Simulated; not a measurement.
# WS (Pm-3m): reference runs

How does WS come out in PBE? The cell is run as given and disturbed.

All numbers are computed with an electronic-structure code; they aren't measurements. Logs are shortened: lines on timing, memory, paths and dates and some standing lists are left out, and cuts for length are marked.

## Step 1: The structure

Symmetry: Pm-3m, No. 221, cubic system. Conventional cell: a = 3.445 Å, b = 3.445 Å, c = 3.445 Å, α = 90.00°, β = 90.00°, γ = 90.00°. W (site symmetry m-3m) is surrounded by 8 S at 2.98 Å. S (site symmetry m-3m) is surrounded by 8 W at 2.98 Å.

The cell was built by a generator and needn't be a form met in nature.

## Step 2: Single point, PBE

File input.yaml:

```yaml
crystal:
  lattice:
    - [3.44484848, 0.0, 0.0]
    - [0.0, 3.44484848, 0.0]
    - [0.0, 0.0, 3.44484848]
  atoms:
    - { symbol: W, position: [0.5, 0.5, 0.5] }
    - { symbol: S, position: [0.0, 0.0, 0.0] }
kpoints:
  mp_grid: { grid: [8, 8, 8] }
scf:
  occupations: { method: fermi_dirac, width: 0.05 }
hamiltonian:
  xc: pbe
  pseudopotentials: { kind: all_electron, lapw: { basis_error: 0.001 } }
output:
  forces: true
  stress: true
  eigenvalues: true
  populations: true
```

Potentials or basis: all-electron LAPW, scalar-relativistic.

Run with:

```bash
dft run input.yaml --threads 1 --pin off --max-ram 3072MiB --backend cpu --events-out ev --progress --plain --runs-dir out
```

Output:

```text
Warning: RAYON_NUM_THREADS=1 ignored (pool sized by the plan → 1); use --threads N
W: projections on atomic orbitals take those of the free atom 1s2 2s2 2p6 3s2 3p6 3d10 4s2 4p6 4d10 4f14 5s2 5p6 5d4 6s2, of charge +0.00 (hamiltonian.pseudopotentials.projection_atoms)
S: projections on atomic orbitals take those of the free atom 1s2 2s2 2p6 3s2 3p4, of charge +0.00 (hamiltonian.pseudopotentials.projection_atoms)
LAPW: plane waves up to 6.794 Å⁻¹, error target 1.0e-3 eV per atom; small_component_spin mean_spin; S in spheres of 1.317 Å, 14 of its electrons in bands, Dirac shells []; W in spheres of 1.666 Å, 38 of its electrons in bands, Dirac shells [] (how accurate: hamiltonian.pseudopotentials.lapw.basis_error, Limitations)
Engine: dft, aarch64-unknown-linux-gnu
Pseudopotentials: kind: all_electron
Pseudopotential: W, LAPW, valence charge 38, lapw/all_electron/scalar/gaussian/W, Koelling and Harmon's equation, gaussian nucleus
Pseudopotential: S, LAPW, valence charge 14, lapw/all_electron/scalar/gaussian/S, Koelling and Harmon's equation, gaussian nucleus
Functional definition: PBE
  parameter kappa = 0.804
  parameter beta = 0.06672455060314922
  exchange = pbe_x(kappa = kappa, mu = beta*pi^2/3)
  correlation = pbe_c(beta = beta)
Crystal: 2 atoms, lattice volume = 40.880 Å³
Basis set: ecut = 175.85548815896894 eV, 203 PW (Γ), exchange–correlation at level 2
Bands: 32, of which v1, the nominal top of the filled ones, is band 26 counted from 1 (25 counted from 0)
Symmetry: 48 space group operations
Space group: Pm-3m (ITA 221), of the structure as read, at distance tolerance 3.4e-5 Å
k-points: 35 of 512
Non-local potential: W, projectors of the file, none
Non-local potential: S, projectors of the file, none
Initial density: superposition of atomic densities (chi_scale 0.1, normalization cell, long waves kept (reshape's long-wave potential 0.00 eV rms))
Initial wavefunctions: plane waves of lowest kinetic energy (no species holds an atomic orbital)
Functional: x = pbe(κ = 0.804, μ = 0.2195149727645171), c = pbe(β = 0.06672455060314922)
iter 1 solved again at ethr=4.40e-4 eV; its pass at ethr=1.00e-1 eV (dr2=2.29e-1 eV) is discarded
SCF iter   1: F=—  HF=-450062.294279 eV  |F-HF|=—  |Δ(HF+E_count)|=         —  Δρ=1.91e-2  dr2=2.29e-1  ethr=4.40e-4  ⟨swp⟩=2.5  Hψ=7119  notcnv=0
preconditioner: auto → Kerker (q_TF=auto, 2.840 Å⁻¹)  [metal: Δε(μ)=0.069 eV  Ē_g=20.841 eV  σ=0.050 eV  W_gap=0.33  n_scr=18 (ndim 8)  ℏωp=29.6 eV  f_vac=0.000  D(μ)=3.13/eV (n_scr^D=32)]
SCF iter   2: F=—  HF=-450062.173290 eV  |F-HF|=—  |Δ(HF+E_count)|=   1.21e-1  Δρ=7.50e-3  dr2=2.95e-2  ethr=4.40e-4  ⟨swp⟩=2.0  Hψ=3492  notcnv=0
SCF iter   3: F=—  HF=-450062.139697 eV  |F-HF|=—  |Δ(HF+E_count)|=   3.36e-2  Δρ=6.02e-3  dr2=1.81e-2  ethr=5.67e-5  ⟨swp⟩=2.0  Hψ=3481  notcnv=0
SCF iter   4: F=—  HF=-450062.140919 eV  |F-HF|=—  |Δ(HF+E_count)|=         —  Δρ=3.17e-3  dr2=6.59e-3  ethr=3.49e-5  ⟨swp⟩=2.0  Hψ=3347  notcnv=0
the basis was enlarged: its passes take 923.3 KiB over the memory plan, 1 of 1 planned eigensolver slots
SCF iter   5: F=—  HF=-450062.141912 eV  |F-HF|=—  |Δ(HF+E_count)|=   9.93e-4  Δρ=1.27e-3  dr2=1.32e-3  ethr=1.27e-5  ⟨swp⟩=2.0  Hψ=3205  notcnv=0
SCF iter   6: F=—  HF=-450062.141732 eV  |F-HF|=—  |Δ(HF+E_count)|=   1.80e-4  Δρ=5.86e-4  dr2=2.50e-4  ethr=2.54e-6  ⟨swp⟩=2.0  Hψ=3345  notcnv=0
SCF iter   7: F=—  HF=-450062.141742 eV  |F-HF|=—  |Δ(HF+E_count)|=   9.59e-6  Δρ=2.53e-4  dr2=4.24e-5  ethr=4.82e-7  ⟨swp⟩=2.0  Hψ=3347  notcnv=0
iter 8 solved again at ethr=6.31e-9 eV; its pass at ethr=8.15e-8 eV (dr2=3.28e-6 eV) is discarded
SCF iter   8: F=—  HF=-450062.141744 eV  |F-HF|=—  |Δ(HF+E_count)|=   2.12e-6  Δρ=7.06e-5  dr2=3.28e-6  ethr=6.31e-9  ⟨swp⟩=2.0  Hψ=5644  notcnv=0
SCF iter   9: F=—  HF=-450062.141744 eV  |F-HF|=—  |Δ(HF+E_count)|=   2.00e-7  Δρ=2.20e-5  dr2=3.31e-7  ethr=6.31e-9  ⟨swp⟩=2.0  Hψ=3347  notcnv=0
SCF iter  10: F=-450062.141744 eV  HF=-450062.141744 eV  |F-HF|=6.59e-8  |Δ(HF+E_count)|=   7.93e-8  Δρ=7.35e-6  dr2=3.87e-8  ethr=6.37e-10  ⟨swp⟩=2.0  Hψ=3347  notcnv=0
SCF 1 converged in 10 iterations: F = -450062.141744 eV  dr2 = 3.87e-8
SCF converged after 10 iterations
Free energy (F): -450062.141744 eV
Harris-Foulkes:  -450062.141744 eV  (|F-HF|=6.59e-8)
Internal energy: -450062.112378 eV  (E = F + TS)
E sigma→0 (E₀):  -450062.127061 eV
Entropy (-TS):   -0.029366 eV (-14.683 meV/atom)
Fermi energy:    14.977967 eV
--- Per-component energies (eV) ---
  E_band       = -3735.457740
  E_kinetic    = 502761.042569
  E_xc         = -9524.169807
  E_electrostatic = -943298.985140  (all electrons and nuclei)
  E_smearing   = -0.029366  (= −TS)
  E_closure    = 0.000000  (closes the sum)
  E_atoms      = -450049.371064  (free atoms, spherical and without spin; not in F)
  Σ components = -450062.141744   (vs F -450062.141744, Δ=0.00e0)
  Basis errors (estimates in eV, not in F): energy 3.0e-4 per atom: plane waves 2.6e-4 (1.4e-4 summed), levels above the bands 3.0e-46, relativity 4.3e-8, radial functions 4.1e-5, core shells 4.7e-9; eigenvalues (radial functions only) 2.0e-6; not estimated: angular momenta, meshes, grids; target (lapw.basis_error) 1.0e-3; muffin-tin radii S 1.317 Å, W 1.666 Å
--- Forces (eV/Å), atoms counted from 1 ---
  atom   1  W      0.00000000    -0.00000000    -0.00000000
  atom   2  S     -0.00000000     0.00000000     0.00000000
  max |Σ_I F_I| component: 2.47e-32 eV/Å
--- Stress (GPa, compression-positive) ---
      -35.530419       0.000000       0.000000
        0.000000     -35.530419       0.000000
        0.000000       0.000000     -35.530419
  P = ⅓ Tr σ = -35.5304 GPa (-355.304 kbar)
--- Band table (eV; the first three rows and the last of 35) ---
  k-point 0: bands = ["-219.0346", "-219.0346", "-219.0346", "-219.0075", "-219.0075", "-192.1806", "-136.9841", "-136.9841", "-136.9841", "-59.7967", "-23.9097", "-23.9097", "-23.9097", "-14.1919", "-14.1725", "-14.1725", "-14.1725", "-14.1544", "-14.1544", "-14.1544", "0.4879", "12.5262", "12.5262", "12.6283", "12.6283", "12.6283", "14.0525", "15.6474", "15.6474", "15.6474", "23.4602", "23.4602"]
  k-point 1: bands = ["-219.0346", "-219.0346", "-219.0346", "-219.0075", "-219.0075", "-192.1806", "-136.9841", "-136.9841", "-136.9841", "-59.7964", "-23.9216", "-23.9087", "-23.9087", "-14.1919", "-14.1726", "-14.1723", "-14.1723", "-14.1549", "-14.1543", "-14.1543", "0.6083", "11.0633", "12.4785", "12.4785", "12.6063", "13.2115", "15.2032", "15.6840", "15.8669", "15.8669", "22.9749", "23.7246"]
  k-point 2: bands = ["-219.0346", "-219.0346", "-219.0346", "-219.0075", "-219.0075", "-192.1806", "-136.9841", "-136.9841", "-136.9841", "-59.7956", "-23.9504", "-23.9063", "-23.9063", "-14.1920", "-14.1727", "-14.1720", "-14.1720", "-14.1561", "-14.1541", "-14.1541", "0.9277", "9.4205", "12.1653", "12.1653", "12.8133", "14.1769", "15.7750", "16.3967", "16.3967", "16.6375", "21.9710", "23.4536"]
  k-point 34: bands = ["-219.0346", "-219.0346", "-219.0346", "-219.0075", "-219.0075", "-192.1806", "-136.9841", "-136.9841", "-136.9841", "-59.7900", "-23.9734", "-23.9734", "-23.9734", "-14.1933", "-14.1707", "-14.1707", "-14.1707", "-14.1564", "-14.1564", "-14.1564", "2.5850", "9.2556", "9.2556", "9.2556", "16.8773", "16.8773", "17.3401", "17.3401", "17.3401", "17.7945", "17.7945", "17.7945"]
--- Löwdin populations: 2 sites ---
  site symbol       q [e]
     0      W     73.5576
     1      S     16.2660
  spilling = 0.001961 (of n_electrons = 90.000000)
```

Run time: 11 s. Hardware: 1 thread of Arm Neoverse V2, shared host; peak memory 0.29 GiB.

What came out:

```yaml
Free_energy: -450062.1417 eV
Pressure: -35.5 GPa
Band_gap_on_the_k_mesh: none (metal or under the smearing width)
Loewdin_charges: W +0.44; S -0.27 e
```

Caveat: the atomic charges don't sum to the cell's charge; the pressure on the cell as given is tens of GPa.

## Step 3: Single point, PBE (atoms moved at random, drawn with an rms of 0.05 Å)

input.yaml, as its differences from that of step 2:

```diff
@@ -6,4 +6,4 @@
   atoms:
-    - { symbol: W, position: [0.5, 0.5, 0.5] }
-    - { symbol: S, position: [0.0, 0.0, 0.0] }
+    - { symbol: W, position: [0.502603, 0.495352, 0.500497] }
+    - { symbol: S, position: [0.012587, 0.002065, 3.9e-05] }
 kpoints:
```

Potentials or basis: all-electron LAPW, scalar-relativistic.

Run with:

```bash
dft run input.yaml --threads 1 --pin off --max-ram 3072MiB --backend cpu --events-out ev --progress --plain --runs-dir out
```

Output:

```text
Warning: RAYON_NUM_THREADS=1 ignored (pool sized by the plan → 1); use --threads N
W: projections on atomic orbitals take those of the free atom 1s2 2s2 2p6 3s2 3p6 3d10 4s2 4p6 4d10 4f14 5s2 5p6 5d4 6s2, of charge +0.00 (hamiltonian.pseudopotentials.projection_atoms)
S: projections on atomic orbitals take those of the free atom 1s2 2s2 2p6 3s2 3p4, of charge +0.00 (hamiltonian.pseudopotentials.projection_atoms)
LAPW: plane waves up to 6.870 Å⁻¹, error target 1.0e-3 eV per atom; small_component_spin mean_spin; S in spheres of 1.300 Å, 14 of its electrons in bands, Dirac shells []; W in spheres of 1.649 Å, 38 of its electrons in bands, Dirac shells [] (how accurate: hamiltonian.pseudopotentials.lapw.basis_error, Limitations)
[... 9 set-up lines as earlier in the session ...]
Crystal: 2 atoms, lattice volume = 40.880 Å³
Basis set: ecut = 179.81163772389377 eV, 251 PW (Γ), exchange–correlation at level 2
Bands: 32, of which v1, the nominal top of the filled ones, is band 26 counted from 1 (25 counted from 0)
Symmetry: 1 space group operations
Space group: P1 (ITA 1), of the structure as read, at distance tolerance 3.4e-5 Å
k-points: 260 of 512 (time reversal used)
[... 5 set-up lines as earlier in the session ...]
iter 1 solved again at ethr=4.68e-4 eV; its pass at ethr=1.00e-1 eV (dr2=2.43e-1 eV) is discarded
SCF iter   1: F=—  HF=-450062.297613 eV  |F-HF|=—  |Δ(HF+E_count)|=         —  Δρ=1.97e-2  dr2=2.44e-1  ethr=4.68e-4  ⟨swp⟩=2.3  Hψ=52602  notcnv=0
preconditioner: auto → Kerker (q_TF=auto, 2.840 Å⁻¹)  [metal: Δε(μ)=0.067 eV  Ē_g=20.842 eV  σ=0.050 eV  W_gap=0.32  n_scr=18 (ndim 8)  ℏωp=29.6 eV  f_vac=0.000  D(μ)=3.13/eV (n_scr^D=32)]
SCF iter   2: F=—  HF=-450062.173374 eV  |F-HF|=—  |Δ(HF+E_count)|=   1.24e-1  Δρ=7.52e-3  dr2=2.78e-2  ethr=4.68e-4  ⟨swp⟩=2.0  Hψ=26181  notcnv=0
SCF iter   3: F=—  HF=-450062.143405 eV  |F-HF|=—  |Δ(HF+E_count)|=   3.00e-2  Δρ=6.31e-3  dr2=2.03e-2  ethr=5.35e-5  ⟨swp⟩=2.0  Hψ=25935  notcnv=0
SCF iter   4: F=—  HF=-450062.144470 eV  |F-HF|=—  |Δ(HF+E_count)|=         —  Δρ=3.33e-3  dr2=7.32e-3  ethr=3.91e-5  ⟨swp⟩=2.0  Hψ=24895  notcnv=0
the basis was enlarged: its passes take 355.2 KiB over the memory plan, 1 of 1 planned eigensolver slots
SCF iter   5: F=—  HF=-450062.145448 eV  |F-HF|=—  |Δ(HF+E_count)|=   9.78e-4  Δρ=1.32e-3  dr2=1.41e-3  ethr=1.41e-5  ⟨swp⟩=2.0  Hψ=23633  notcnv=0
SCF iter   6: F=—  HF=-450062.145238 eV  |F-HF|=—  |Δ(HF+E_count)|=   2.10e-4  Δρ=5.96e-4  dr2=2.36e-4  ethr=2.71e-6  ⟨swp⟩=2.0  Hψ=24897  notcnv=0
SCF iter   7: F=—  HF=-450062.145250 eV  |F-HF|=—  |Δ(HF+E_count)|=   1.19e-5  Δρ=2.57e-4  dr2=4.30e-5  ethr=4.54e-7  ⟨swp⟩=2.0  Hψ=24897  notcnv=0
iter 8 solved again at ethr=6.45e-9 eV; its pass at ethr=8.26e-8 eV (dr2=3.35e-6 eV) is discarded
SCF iter   8: F=—  HF=-450062.145253 eV  |F-HF|=—  |Δ(HF+E_count)|=   2.31e-6  Δρ=7.02e-5  dr2=3.36e-6  ethr=6.45e-9  ⟨swp⟩=2.0  Hψ=41994  notcnv=0
SCF iter   9: F=—  HF=-450062.145253 eV  |F-HF|=—  |Δ(HF+E_count)|=   1.04e-7  Δρ=2.19e-5  dr2=3.26e-7  ethr=6.45e-9  ⟨swp⟩=2.0  Hψ=24897  notcnv=0
SCF iter  10: F=—  HF=-450062.145253 eV  |F-HF|=—  |Δ(HF+E_count)|=   7.59e-8  Δρ=7.74e-6  dr2=4.36e-8  ethr=6.28e-10  ⟨swp⟩=2.0  Hψ=24897  notcnv=0
SCF iter  11: F=-450062.145253 eV  HF=-450062.145253 eV  |F-HF|=1.84e-8  |Δ(HF+E_count)|=   1.25e-8  Δρ=2.80e-6  dr2=6.46e-9  ethr=8.38e-11  ⟨swp⟩=2.0  Hψ=24897  notcnv=0
SCF 1 converged in 11 iterations: F = -450062.145253 eV  dr2 = 6.46e-9
SCF converged after 11 iterations
Free energy (F): -450062.145253 eV
Harris-Foulkes:  -450062.145253 eV  (|F-HF|=1.84e-8)
Internal energy: -450062.115947 eV  (E = F + TS)
E sigma→0 (E₀):  -450062.130600 eV
Entropy (-TS):   -0.029305 eV (-14.653 meV/atom)
Fermi energy:    14.977163 eV
--- Per-component energies (eV) ---
  E_band       = -3735.432845
  E_kinetic    = 502761.046611
  E_xc         = -9524.175283
  E_electrostatic = -943298.987275  (all electrons and nuclei)
  E_smearing   = -0.029305  (= −TS)
  E_closure    = 0.000000  (closes the sum)
  E_atoms      = -450049.371064  (free atoms, spherical and without spin; not in F)
  Σ components = -450062.145253   (vs F -450062.145253, Δ=0.00e0)
  Basis errors (estimates in eV, not in F): energy 3.1e-4 per atom: plane waves 2.7e-4 (1.4e-4 summed), levels above the bands 3.0e-46, relativity 6.0e-8, radial functions 4.0e-5, core shells 6.8e-9; eigenvalues (radial functions only) 1.6e-6; not estimated: angular momenta, meshes, grids; target (lapw.basis_error) 1.0e-3; muffin-tin radii S 1.300 Å, W 1.649 Å
--- Forces (eV/Å), atoms counted from 1 ---
  atom   1  W     -0.13875762    -0.09335839     0.00637249
  atom   2  S      0.13875689     0.09335786    -0.00637240
  max |Σ_I F_I| component: 7.23e-7 eV/Å
--- Stress (GPa, compression-positive) ---
      -35.484024       0.015398      -0.001047
        0.015398     -35.509969      -0.000704
       -0.001047      -0.000704     -35.531591
  P = ⅓ Tr σ = -35.5085 GPa (-355.085 kbar)
--- Band table (eV; the first three rows and the last of 260) ---
  k-point 0: bands = ["-219.0336", "-219.0332", "-219.0332", "-219.0062", "-219.0061", "-192.1809", "-136.9844", "-136.9844", "-136.9842", "-59.7955", "-23.9091", "-23.9088", "-23.9082", "-14.1905", "-14.1713", "-14.1713", "-14.1710", "-14.1532", "-14.1532", "-14.1531", "0.4866", "12.4353", "12.4914", "12.6242", "12.6595", "12.7228", "14.0534", "15.6476", "15.6502", "15.6522", "23.4457", "23.4583"]
  k-point 1: bands = ["-219.0336", "-219.0332", "-219.0332", "-219.0062", "-219.0061", "-192.1809", "-136.9844", "-136.9844", "-136.9842", "-59.7952", "-23.9210", "-23.9078", "-23.9073", "-14.1906", "-14.1713", "-14.1712", "-14.1709", "-14.1537", "-14.1531", "-14.1530", "0.6070", "11.0607", "12.4127", "12.4724", "12.6741", "13.2148", "15.2013", "15.6818", "15.8683", "15.8764", "22.9618", "23.7223"]
  k-point 2: bands = ["-219.0336", "-219.0332", "-219.0332", "-219.0062", "-219.0061", "-192.1809", "-136.9844", "-136.9844", "-136.9842", "-59.7944", "-23.9498", "-23.9054", "-23.9049", "-14.1907", "-14.1715", "-14.1708", "-14.1705", "-14.1549", "-14.1528", "-14.1527", "0.9263", "9.4191", "12.1580", "12.1620", "12.8223", "14.1752", "15.7734", "16.3956", "16.4048", "16.6362", "21.9621", "23.4540"]
  k-point 259: bands = ["-219.0336", "-219.0332", "-219.0332", "-219.0062", "-219.0061", "-192.1809", "-136.9844", "-136.9844", "-136.9842", "-59.7888", "-23.9729", "-23.9725", "-23.9720", "-14.1920", "-14.1696", "-14.1695", "-14.1692", "-14.1552", "-14.1552", "-14.1551", "2.5822", "9.2549", "9.2551", "9.2568", "16.8774", "16.8781", "17.2977", "17.3004", "17.3403", "17.7950", "17.8384", "17.8418"]
--- Löwdin populations: 2 sites ---
  site symbol       q [e]
     0      W     73.5578
     1      S     16.2657
  spilling = 0.001962 (of n_electrons = 90.000000)
```

Wall time 1.7 min (1 thread of Arm Neoverse V2, shared host); peak memory 0.64 GiB.

Results:

```yaml
Free_energy: -450062.1453 eV
Pressure: -35.5 GPa
Largest_force: 0.167 eV/Å
Band_gap_on_the_k_mesh: none (metal or under the smearing width)
Loewdin_charges: W +0.44; S -0.27 e
```

Forces on the atoms (eV/Å):
```
W   -0.139 -0.093  0.006
S    0.139  0.093 -0.006
```

Caveat: the atomic charges don't sum to the cell's charge; the cell as given lies far from equilibrium. Spin-orbit coupling is left out, which matters for the levels of W.
